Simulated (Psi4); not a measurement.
**B3LYP/6-31G(d) (Cartesian functions) run of SiHF3 (SMILES F[SiH](F)F)**

What is the vertical ionisation energy of SiHF3 at B3LYP/6-31G* (Cartesian functions)? 

The calculation is run with Psi4 1.11.

3 further runs of the same task are left out: 3 set aside as unsound or not needed.

## (1) The structure to begin with

The species is SiHF3 (5 atoms), meant as a singlet with charge 0. SMILES: `F[SiH](F)F`. The shape is that of a PBE0-D4/def2-TZVP optimisation.

Bond lengths: F1–Si2 1.573 Å, Si2–F3 1.573 Å, Si2–F4 1.573 Å, Si2–H5 1.461 Å. Angles: F1–Si2–F3 108.3°, F1–Si2–F4 108.3°, F3–Si2–F4 108.3°, F1–Si2–H5 110.7°, F3–Si2–H5 110.7°, F4–Si2–H5 110.7°.

## (2) Energy and gradient at B3LYP/6-31G(d) (Cartesian functions)

f3hsi.json

```json
{
  "schema_name": "qcschema_input",
  "schema_version": 1,
  "molecule": {
    "schema_name": "qcschema_molecule",
    "schema_version": 2,
    "symbols": ["F", "Si", "F", "F", "H"],
    "geometry": [-0.84489655, -0.15533549, 2.81814857, 0.07691185, 0.00321253, -0.00340151, -1.12835547, 2.42149506, -1.24192801, -0.93711519, -2.38729101, -1.44979788, 2.83345535, 0.11791891, -0.12302117],
    "molecular_charge": 0,
    "molecular_multiplicity": 1,
    "fix_symmetry": "c1"
  },
  "driver": "gradient",
  "model": {
    "method": "b3lyp",
    "basis": "6-31G*"
  },
  "keywords": {
    "reference": "rks",
    "puream": false,
    "e_convergence": 1e-09,
    "d_convergence": 1e-08,
    "scf_type": "pk",
    "dft_radial_points": 99,
    "dft_spherical_points": 590
  }
}
```

The run is started by

```console
$ psi4 --qcschema f3hsi.json -n 1 --memory 1600MB
```

stdout:

```text
[...]
  Running in c1 symmetry.
[...]
  Nuclear repulsion =  188.407850502799874
[...]
  Multiplicity = 1
[...]
  Nalpha       = 21
  Nbeta        = 21
[...]
    Number of basis functions: 66
[...]
   @RKS iter   1:  -589.69999970564606   -4.25101e-01   8.81700e-03 ADIIS/DIIS
[...]
   @RKS iter   9:  -589.80168183220042   -4.37694e-11   8.46856e-09 DIIS
[...]
    Orbital Energies [Eh]
    ---------------------
    Doubly Occupied:
       1A    -66.244840     2A    -24.717114     3A    -24.717111
       4A    -24.717084     5A     -5.384646     6A     -3.744959
       7A     -3.744959     8A     -3.741731     9A     -1.231008
      10A     -1.203153    11A     -1.203120    12A     -0.594542
      13A     -0.516288    14A     -0.516274    15A     -0.504012
      16A     -0.462167    17A     -0.462156    18A     -0.439147
      19A     -0.439125    20A     -0.422227    21A     -0.393841
[...]
  @RKS Final Energy:  -589.80168183220042
   => Energetics <=
    Nuclear Repulsion Energy =            188.4078505027998744
    One-Electron Energy =               -1195.0958684406618886
    Two-Electron Energy =                 459.5720473918287894
    DFT Exchange-Correlation Energy =     -42.6857112861672974
    Empirical Dispersion Energy =           0.0000000000000000
    VV10 Nonlocal Energy =                  0.0000000000000000
    Total Energy =                       -589.8016818322004156
[...]
 Multipole Moments:
 ------------------------------------------------------------------------------------
     Multipole            Electronic (a.u.)      Nuclear  (a.u.)        Total (a.u.)
 ------------------------------------------------------------------------------------
 L = 1.  Multiply by 2.5417464519 to convert [e a0] to [Debye]
 Dipole X            :         -1.7851958            2.2804039            0.4952081
 Dipole Y            :         -0.0742749            0.0949100            0.0206351
 Dipole Z            :          0.0773395           -0.0990473           -0.0217078
 Magnitude           :                                                    0.4961130
[...]
  -Total Gradient:
     Atom            X                  Y                   Z
    ------   -----------------  -----------------  -----------------
       1        0.003956709695     0.000724099845    -0.013086935957
       2       -0.011903606484    -0.000484475529     0.000433459075
       3        0.005361993132    -0.011305457377     0.005817202140
       4        0.004450997874     0.011142487664     0.006806056980
       5       -0.001904952649    -0.000081205888     0.000082574163
[...]
```

The result, in JSON:

```text
{
 "driver": "gradient",
 "model": {
  "method": "b3lyp",
  "basis": "6-31G*"
 },
 "success": true,
 "return_result": [0.003956709694710528, 0.0007240998450471509, -0.013086935957328766, -0.011903606483588583, -0.0004844755293271796, 0.00043345907544667037, 0.005361993132278878, -0.01130545737661276, 0.005817202140218955, 0.004450997873504461, 0.011142487663821726, 0.0068060569803581605, -0.001904952649418895, -8.120588799879168e-05, 8.257416325527754e-05],
 "properties": {
  "calcinfo_nbasis": 66,
  "calcinfo_nmo": 66,
  "calcinfo_nalpha": 21,
  "calcinfo_nbeta": 21,
  "calcinfo_natom": 5,
  "nuclear_repulsion_energy": 188.40785050279987,
  "return_energy": -589.8016818322004,
  "return_gradient": [0.003956709694710528, 0.0007240998450471509, -0.013086935957328766, -0.011903606483588583, -0.0004844755293271796, 0.00043345907544667037, 0.005361993132278878, -0.01130545737661276, 0.005817202140218955, 0.004450997873504461, 0.011142487663821726, 0.0068060569803581605, -0.001904952649418895, -8.120588799879168e-05, 8.257416325527754e-05],
  "scf_one_electron_energy": -1195.095868440662,
  "scf_two_electron_energy": 459.5720473918288,
  "scf_xc_energy": -42.6857112861673,
  "scf_dipole_moment": [0.49520809323615866, 0.02063509000708147, -0.021707833075156613],
  "scf_total_energy": -589.8016818322004,
  "scf_total_gradient": [0.003956709694710528, 0.0007240998450471509, -0.013086935957328766, -0.011903606483588583, -0.0004844755293271796, 0.00043345907544667037, 0.005361993132278878, -0.01130545737661276, 0.005817202140218955, 0.004450997873504461, 0.011142487663821726, 0.0068060569803581605, -0.001904952649418895, -8.120588799879168e-05, 8.257416325527754e-05],
  "scf_iterations": 9
 }
}
```

Wall time 9.6 s (1 thread of AMD EPYC 7R43 (Zen 3), shared host); peak memory 0.71 GiB.

## (3) The doublet cation

calc.in

```
memory 1600 MB

molecule {
  1 2
  F     -0.447100    -0.082200     1.491300
  Si     0.040700     0.001700    -0.001800
  F     -0.597100     1.281400    -0.657200
  F     -0.495900    -1.263300    -0.767200
  H      1.499400     0.062400    -0.065100
  symmetry c1
  no_reorient
  no_com
}

set {
  basis 6-31G*
  reference uks
  puream false
  e_convergence 1e-09
  d_convergence 1e-08
  scf_type pk
  dft_radial_points 99
  dft_spherical_points 590
  maxiter 100
}

gradient("b3lyp")
```

The run is started by

```console
$ psi4 -i calc.in -o calc.out -n 1
```

calc.out:

```text
[...]
  Running in c1 symmetry.
[...]
  Nuclear repulsion =  188.407850402666924
[...]
  Multiplicity = 2
[...]
  Nalpha       = 21
  Nbeta        = 20
[...]
    Number of basis functions: 66
[...]
   @UKS iter   1:  -589.18730166483181    8.75975e-02   7.87263e-03 DIIS/ADIIS
[...]
   @UKS iter  13:  -589.29232245344042   -1.59162e-12   3.89564e-09 DIIS
[...]
   @S^2 Observed:                7.563389895E-01
[...]
    Orbital Energies [Eh]
    ---------------------
    Alpha Occupied:
       1A    -66.564058     2A    -25.022060     3A    -25.022046
       4A    -25.022037     5A     -5.703803     6A     -4.064279
       7A     -4.062621     8A     -4.062621     9A     -1.525145
      10A     -1.497462    11A     -1.497455    12A     -0.905678
      13A     -0.814902    14A     -0.804078    15A     -0.804073
      16A     -0.749638    17A     -0.749633    18A     -0.738721
      19A     -0.726952    20A     -0.726949    21A     -0.705225
    Alpha Virtual:
      22A     -0.225900    23A     -0.209796    24A     -0.209786
      25A     -0.126512    26A     -0.081253    27A      0.043786
[...]
  @UKS Final Energy:  -589.29232245344042
   => Energetics <=
    Nuclear Repulsion Energy =            188.4078504026669236
    One-Electron Energy =               -1182.5673174379908232
    Two-Electron Energy =                 447.1914068988871236
    DFT Exchange-Correlation Energy =     -42.3242623170037078
    Empirical Dispersion Energy =           0.0000000000000000
    VV10 Nonlocal Energy =                  0.0000000000000000
    Total Energy =                       -589.2923224534405335
[...]
 Multipole Moments:
 ------------------------------------------------------------------------------------
     Multipole            Electronic (a.u.)      Nuclear  (a.u.)        Total (a.u.)
 ------------------------------------------------------------------------------------
 L = 1.  Multiply by 2.5417464519 to convert [e a0] to [Debye]
 Dipole X            :         23.2858359          -22.2830836            1.0027524
 Dipole Y            :          0.9689939           -0.9272886            0.0417052
 Dipole Z            :         -1.0106670            0.9671618           -0.0435051
 Magnitude           :                                                    1.0045618
[...]
  -Total Gradient:
     Atom            X                  Y                   Z
    ------   -----------------  -----------------  -----------------
       1       -0.015946415783    -0.000112292715    -0.012010746320
       2        0.094073533721     0.003919279625    -0.004138545400
       3       -0.014568981863    -0.011926980785     0.006572198467
       4       -0.015465436217     0.010119232591     0.007544592978
       5       -0.048135234328    -0.002002396774     0.002083661477
[...]
```

Run time: 18 s. Hardware: 1 thread of AMD EPYC 7R43 (Zen 3), shared host; peak memory 0.7 GiB.

## (4) Outcome

Level: B3LYP/6-31G* (Cartesian functions).

```
                                          quantity          value
                       singlet SiHF3: total energy  -589.80168 Eh
                      singlet SiHF3: dipole moment         1.26 D
                        singlet SiHF3: HOMO energy      -10.72 eV
                        singlet SiHF3: LUMO energy        1.42 eV
                      singlet SiHF3: HOMO–LUMO gap       12.13 eV
           singlet SiHF3: largest force on an atom     0.710 eV/Å
                      doublet cation: total energy  -589.29232 Eh
doublet cation: HOMO energy (highest over α and β)      -19.02 eV
 doublet cation: LUMO energy (lowest over α and β)      -16.93 eV
                              doublet cation: ⟨S²⟩          0.756
          doublet cation: largest force on an atom     4.846 eV/Å
vertical ionisation energy (to the doublet cation)      13.860 eV
```

In words: Removing an electron at fixed nuclei costs 13.86 eV (1337 kJ/mol). The largest force (singlet SiHF3) is 0.71 eV/Å: the shape isn't a stationary point for this species at this level. −ε(HOMO) before ionisation, 10.72 eV, is 3.14 eV below this ionisation energy.
